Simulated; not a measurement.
# Ti: single point, part 2 of 2

Aim: for Ti, 2 runs in a chain (single point).

DFT LDA, scalar-relativistic, plane waves, PAW. The steps go on from the part before.

### 3 Single point

It takes the final geometry of step 2: a supercell is built.

The input, input.yaml:

```yaml
crystal:
  lattice:
    - [5.902, 0.0, 0.0]
    - [-2.951, 5.1112819332, 0.0]
    - [0.0, 0.0, 9.368]
  atoms:
    - { symbol: Ti, position: [0.0, 0.5, 0.0] }
    - { symbol: Ti, position: [0.0, 0.5, 0.5] }
    - { symbol: Ti, position: [0.0, 0.0, 0.0] }
    - { symbol: Ti, position: [0.0, 0.0, 0.5] }
    - { symbol: Ti, position: [0.5, 0.5, 0.0] }
    - { symbol: Ti, position: [0.5, 0.5, 0.5] }
    - { symbol: Ti, position: [0.5, 0.0, 0.0] }
    - { symbol: Ti, position: [0.5, 0.0, 0.5] }
    - { symbol: Ti, position: [0.1666666667, 0.3333333333, 0.25] }
    - { symbol: Ti, position: [0.1666666667, 0.3333333333, 0.75] }
    - { symbol: Ti, position: [0.1666666667, 0.8333333333, 0.25] }
    - { symbol: Ti, position: [0.1666666667, 0.8333333333, 0.75] }
    - { symbol: Ti, position: [0.6666666667, 0.3333333333, 0.25] }
    - { symbol: Ti, position: [0.6666666667, 0.3333333333, 0.75] }
    - { symbol: Ti, position: [0.6666666667, 0.8333333333, 0.25] }
    - { symbol: Ti, position: [0.6666666667, 0.8333333333, 0.75] }
scf:
  occupations: { method: gaussian, width: 0.1 }
output:
  forces: true
  stress: true
  core_levels: { shells: { Ti: "2p" }, counted_from: fermi_level }
kpoints:
  mp_grid: { grid: [9, 9, 6] }
hamiltonian:
  xc: lda
```

Run with:

```console
> dft run input.yaml --threads 8 --pin off --max-ram 20480MiB --backend cpu --events-out ev --progress --plain --runs-dir out
```

What it wrote:

```text
Warning: RAYON_NUM_THREADS=8 ignored (pool sized by the plan → 8); use --threads N
Engine: dft, aarch64-unknown-linux-gnu
Pseudopotentials: kind: paw
Pseudopotential: Ti, paw, valence charge 12, recommended cutoff 420 eV (normal), Ti.paw
Functional definition: SPW92
  exchange = slater_x
  correlation = pw_c
Crystal: 16 atoms, lattice volume = 282.602 Å³
Basis set: ecut = 420 eV, 5479 PW (Γ)
Bands: 116, of which v1, the nominal top of the filled ones, is band 96 counted from 1 (95 counted from 0)
Symmetry: 192 space group operations
Space group: P63/mmc (ITA 194), of the structure as read, at distance tolerance 6.6e-5 Å
k-points: 48 of 486
Non-local potential: Ti, projectors of the file, l = 0: 3, l = 1: 2, l = 2: 3, l = 3: 1
PAW form: soft (Blöchl's): semilocal exchange-correlation on the pseudo side does not see the compensation charge
PAW frozen core: Ti, regenerated for the run's functional, and the local potential with it (the file was generated under x = pbe(κ = 0.804, μ = 0.2195149727645171), c = pbe(β = 0.06672455060314922))
PAW one-centre angular grid: Ti, 590 points (default); XC on 64 Gauss nodes
Initial density: superposition of atomic densities (neutral atoms: chi_scale 0, normalization atom), corrected by the library's trained network
Initial wavefunctions: pseudopotential atomic-orbital guess
Functional: x = slater, c = lda
SCF iter   1: F=—  HF=-39204.042242 eV  |F-HF|=—  |Δ(HF+E_count)|=         —  Δρ=6.50e-3  dr2=4.85e-2  ethr=1.77e-3  ⟨swp⟩=6.4  Hψ=21865  notcnv=0
preconditioner: auto → Kerker (q_TF=auto, 2.558 Å⁻¹)  [metal: Δε(μ)=0.006 eV  Ē_g=2.308 eV  σ=0.100 eV  W_gap=0.03  n_scr=96 (ndim 8)  ℏωp=17.7 eV  f_vac=0.000  D(μ)=16.20/eV (n_scr^D=146)]
SCF iter   2: F=—  HF=-39204.028913 eV  |F-HF|=—  |Δ(HF+E_count)|=   1.33e-2  Δρ=3.20e-3  dr2=1.14e-2  ethr=2.53e-5  ⟨swp⟩=2.2  Hψ=8519  notcnv=0  defer=2
SCF iter   3: F=—  HF=-39204.028746 eV  |F-HF|=—  |Δ(HF+E_count)|=   1.67e-4  Δρ=5.44e-4  dr2=5.07e-4  ethr=5.95e-6  ⟨swp⟩=3.0  Hψ=10844  notcnv=0  defer=2
SCF iter   4: F=—  HF=-39204.028788 eV  |F-HF|=—  |Δ(HF+E_count)|=   4.27e-5  Δρ=1.42e-4  dr2=2.65e-5  ethr=2.64e-7  ⟨swp⟩=2.0  Hψ=6716  notcnv=0  defer=2
SCF iter   5: F=—  HF=-39204.028785 eV  |F-HF|=—  |Δ(HF+E_count)|=   3.77e-6  Δρ=2.49e-5  dr2=1.78e-6  ethr=1.38e-8  ⟨swp⟩=3.2  Hψ=12177  notcnv=0  defer=8
SCF iter   6: F=-39204.028784 eV  HF=-39204.028784 eV  |F-HF|=7.28e-9  |Δ(HF+E_count)|=   5.22e-7  Δρ=4.95e-6  dr2=3.58e-8  ethr=5.21e-11  ⟨swp⟩=7.6  Hψ=24734  notcnv=0
the search or the solves at the SCF's close seem to have found levels that the self-consistency loop had missed (the run counts 1). By its estimate they hold under 1e-12 electrons; where the run keeps them, the occupations were computed again with them
SCF 1 converged in 6 iterations: F = -39204.028784 eV  dr2 = 3.58e-8
── core hole 1/1: 2p of Ti 0 ──
── 2p of Ti 0: 453.502 eV over the cell without the hole, in 9 iterations ──
SCF converged after 6 iterations
Free energy (F): -39204.028784 eV
Harris-Foulkes:  -39204.028784 eV  (|F-HF|=7.28e-9)
Internal energy: -39203.945560 eV  (E = F + TS)
E sigma→0 (E₀):  -39203.987172 eV
Entropy (-TS):   -0.083224 eV (-5.202 meV/atom)
Fermi energy:    12.807515 eV
--- Per-component energies (eV) ---
  E_band       = -2587.708656
  E_kinetic    = 4345.557033
  E_local      = -13216.455514  (includes V_loc(G=0)·N_el)
  E_nonlocal   = 192.125737
  E_hartree    = 5386.347787
  E_xc         = -1540.628530
  E_vxc        = -1938.423625  (∫ρ·V_xc dr)
  E_paw        = -15981.598245  (= ΣΔE_a)
  E_vpaw       = -2743.218810  (= ΣTr[D̂ρ^β])
  E_aug_tail   = 0.001624  (compensation charges beyond the density's cutoff)
  E_ewald      = -18394.510657
  E_core_change = 5.215205  (= ΣΔE_core)
  E_smearing   = -0.083224  (= −TS)
  E_closure    = -0.000000  (closes the sum)
  Σ components = -39204.028784   (vs F -39204.028784, Δ=0.00e0)
--- Forces (eV/Å), atoms counted from 1 ---
  atom   1  Ti     0.00000000    -0.00000000    -0.00000000
  atom   2  Ti    -0.00000000    -0.00000000    -0.00000000
  atom   3  Ti    -0.00000000    -0.00000000    -0.00000000
  atom   4  Ti    -0.00000000    -0.00000000     0.00000000
  atom   5  Ti    -0.00000000    -0.00000000     0.00000000
  atom   6  Ti     0.00000000    -0.00000000     0.00000000
  atom   7  Ti     0.00000000    -0.00000000     0.00000000
  atom   8  Ti     0.00000000    -0.00000000     0.00000000
  atom   9  Ti    -0.00000000     0.00000000    -0.00000000
  atom  10  Ti    -0.00000000     0.00000000     0.00000000
  atom  11  Ti    -0.00000000     0.00000000     0.00000000
  atom  12  Ti    -0.00000000     0.00000000    -0.00000000
  atom  13  Ti     0.00000000     0.00000000     0.00000000
  atom  14  Ti     0.00000000     0.00000000     0.00000000
  atom  15  Ti    -0.00000000     0.00000000     0.00000000
  atom  16  Ti    -0.00000000     0.00000000     0.00000000
  max |Σ_I F_I| component: 9.83e-18 eV/Å
--- Stress (GPa, compression-positive) ---
       -9.779629       0.000000       0.000000
        0.000000      -9.779629       0.000000
        0.000000      -0.000000     -10.336746
  P = ⅓ Tr σ = -9.9653 GPa (-99.653 kbar)
--- Band table (eV; the first three rows and the last of 48) ---
  k-point 0: bands = ["-43.4692", "-43.4026", "-43.4026", "-43.3530", "-43.3530", "-43.3530", "-43.3352", "-43.3312", "-43.3312", "-43.3312", "-43.3312", "-43.3312", "-43.3312", "-43.3094", "-43.3094", "-43.3094", "-20.3665", "-20.2644", "-20.2644", "-20.2644", "-20.2644", "-20.2644", "-20.2644", "-20.2015", "-20.2015", "-20.2015", "-20.0820", "-20.0820", "-20.0820", "-20.0675", "-20.0675", "-20.0675", "-20.0280", "-20.0280", "-19.8763", "-19.8763", "-19.8763", "-19.8455", "-19.8455", "-19.8455", "-19.8309", "-19.8309", "-19.8309", "-19.8309", "-19.8309", "-19.8309", "-19.7935", "-19.7935", "-19.7935", "-19.7935", "-19.7935", "-19.7935", "-19.7363", "-19.7363", "-19.7094", "-19.7094", "-19.7094", "-19.6874", "-19.6874", "-19.6874", "-19.6874", "-19.6755", "-19.6382", "-19.6382", "6.7209", "8.5466", "8.5466", "10.1664", "10.3090", "10.3090", "10.3090", "10.3090", "10.3090", "10.3090", "10.5066", "10.5066", "10.5066", "10.6923", "10.6923", "10.6923", "10.9926", "10.9926", "10.9926", "11.9990", "11.9990", "11.9990", "11.9990", "11.9990", "11.9990", "12.2361", "12.2361", "12.2361", "12.8814", "12.8814", "13.2492", "13.2492", "13.2492", "13.3946", "13.3946", "13.3946", "13.4505", "13.4505", "13.4505", "13.4505", "13.5442", "13.5442", "13.6067", "13.6470", "13.9366", "13.9366", "13.9366", "14.0274", "14.0274", "14.1459", "14.1459", "14.1459"]
  k-point 1: bands = ["-43.4670", "-43.4199", "-43.3852", "-43.3523", "-43.3523", "-43.3523", "-43.3375", "-43.3368", "-43.3368", "-43.3368", "-43.3256", "-43.3256", "-43.3256", "-43.3102", "-43.3102", "-43.3102", "-20.3552", "-20.2773", "-20.2773", "-20.2773", "-20.2399", "-20.2399", "-20.2399", "-20.2159", "-20.2159", "-20.2159", "-20.1169", "-20.0947", "-20.0947", "-20.0947", "-20.0471", "-20.0471", "-20.0471", "-19.9382", "-19.8735", "-19.8735", "-19.8735", "-19.8624", "-19.8624", "-19.8624", "-19.8385", "-19.8385", "-19.8385", "-19.8150", "-19.8150", "-19.8150", "-19.8114", "-19.8114", "-19.8114", "-19.7718", "-19.7718", "-19.7718", "-19.7346", "-19.7346", "-19.7123", "-19.7123", "-19.7123", "-19.7001", "-19.7001", "-19.6877", "-19.6747", "-19.6747", "-19.6399", "-19.6399", "6.7788", "8.0507", "9.0472", "10.1383", "10.2079", "10.2079", "10.2079", "10.4131", "10.4131", "10.4131", "10.4496", "10.4496", "10.4496", "10.7013", "10.7013", "10.7013", "11.1429", "11.1429", "11.1429", "11.8648", "11.8648", "11.8648", "12.0756", "12.0756", "12.0756", "12.1273", "12.1273", "12.1273", "12.7937", "13.0345", "13.2863", "13.2863", "13.2863", "13.3930", "13.3930", "13.4993", "13.5137", "13.5137", "13.5377", "13.5377", "13.5377", "13.5430", "13.5430", "13.6154", "13.8639", "13.8639", "13.8639", "13.9043", "13.9043", "13.9043", "13.9956", "13.9956"]
  k-point 2: bands = ["-43.4603", "-43.4360", "-43.3690", "-43.3501", "-43.3501", "-43.3501", "-43.3442", "-43.3421", "-43.3421", "-43.3421", "-43.3203", "-43.3203", "-43.3203", "-43.3124", "-43.3124", "-43.3124", "-20.3219", "-20.2775", "-20.2775", "-20.2775", "-20.2426", "-20.2426", "-20.2426", "-20.2059", "-20.2059", "-20.2059", "-20.1989", "-20.1264", "-20.1264", "-20.1264", "-20.0027", "-20.0027", "-20.0027", "-19.9040", "-19.9040", "-19.9040", "-19.8653", "-19.8653", "-19.8653", "-19.8536", "-19.8351", "-19.8351", "-19.8351", "-19.8233", "-19.8233", "-19.8233", "-19.8047", "-19.8047", "-19.8047", "-19.7516", "-19.7516", "-19.7516", "-19.7298", "-19.7298", "-19.7236", "-19.7207", "-19.7207", "-19.7207", "-19.7119", "-19.7119", "-19.6628", "-19.6628", "-19.6448", "-19.6448", "6.9504", "7.6019", "9.4952", "10.0394", "10.1649", "10.1649", "10.1649", "10.2764", "10.2764", "10.2764", "10.5945", "10.5945", "10.5945", "10.7147", "10.7147", "10.7147", "11.4397", "11.4397", "11.4397", "11.7658", "11.7658", "11.7658", "11.9230", "11.9230", "11.9230", "11.9982", "11.9982", "11.9982", "12.8163", "13.2127", "13.2430", "13.3754", "13.3754", "13.3964", "13.3964", "13.3964", "13.4508", "13.4508", "13.5243", "13.6609", "13.6609", "13.7149", "13.7149", "13.7149", "13.8208", "13.8208", "13.8208", "13.8223", "13.8223", "13.8223", "13.8506", "13.8506"]
  k-point 47: bands = ["-43.3896", "-43.3896", "-43.3896", "-43.3896", "-43.3896", "-43.3896", "-43.3265", "-43.3265", "-43.3265", "-43.3265", "-43.3265", "-43.3265", "-43.3223", "-43.3223", "-43.3223", "-43.3223", "-20.1963", "-20.1963", "-20.1963", "-20.1963", "-20.1963", "-20.1963", "-20.1242", "-20.1242", "-20.1242", "-20.1242", "-20.0813", "-20.0813", "-20.0086", "-20.0086", "-20.0086", "-20.0086", "-20.0086", "-20.0086", "-19.9240", "-19.9240", "-19.9127", "-19.9127", "-19.9127", "-19.9127", "-19.9127", "-19.9127", "-19.8382", "-19.8382", "-19.8382", "-19.8382", "-19.8382", "-19.8382", "-19.8279", "-19.8279", "-19.8279", "-19.8279", "-19.7339", "-19.7339", "-19.7339", "-19.7339", "-19.7339", "-19.7339", "-19.7299", "-19.7299", "-19.7299", "-19.7299", "-19.7299", "-19.7299", "9.1256", "9.1256", "9.1256", "9.1256", "9.1256", "9.1256", "11.1223", "11.1223", "11.1223", "11.1223", "11.1223", "11.1223", "11.3293", "11.3293", "11.5774", "11.5774", "11.5774", "11.5774", "11.6141", "11.6141", "11.6956", "11.6956", "11.6956", "11.6956", "11.6956", "11.6956", "12.2112", "12.2112", "12.2112", "12.2112", "12.2112", "12.2112", "12.8165", "12.8165", "12.8165", "12.8165", "13.1283", "13.1283", "13.1283", "13.1283", "13.1283", "13.1283", "13.4997", "13.4997", "13.4997", "13.4997", "13.4997", "13.4997", "13.7797", "13.7797", "13.7797", "13.7797"]
--- Core levels from the Fermi level (as output.core_levels.counted_from types it; a hole's nearest image at 5.9 Å) ---
  the holes have no spin: the levels are from a Fermi level or over no gap that is told, and spin could raise a moment that the run has not. Unless the cell is a magnet or has open f shells, set output.core_levels.add_spin: always
  atom         alike  shell      binding/eV   shift/eV difference/eV images/eV   SCF
  Ti 0            16     2p         453.502     +0.000       453.502         –     9
  the dataset of Ti with a 2p hole: scattering error 0.003 eV; free atom: scalar-relativistic, large and small components
  the two lines of Ti's 2p: 2p1/2 +3.743 eV and 2p3/2 -1.871 eV off its levels, 1 : 2 in strength
```

It took 50 s on 8 threads of Arm Neoverse V1, shared host; peak memory 2.3 GiB.

### 4 Results

The summary covers parts 1 to 2.

| step | k mesh | volume (Å³/atom) | pressure (GPa) | energy above the lowest (meV/atom) | gap on the mesh (eV) | time |
| --- | --- | --- | --- | --- | --- | --- |
| 2 | 18×18×10 | 17.66 | -10.0 | 0.0 | 0.00 | 2.4 s |
| 3 | 9×9×6 | 17.66 | -10.0 | 0.1 | 0.00 | 50 s |

What this shows: The values hold for the settings typed; their convergence was not tested in this session.
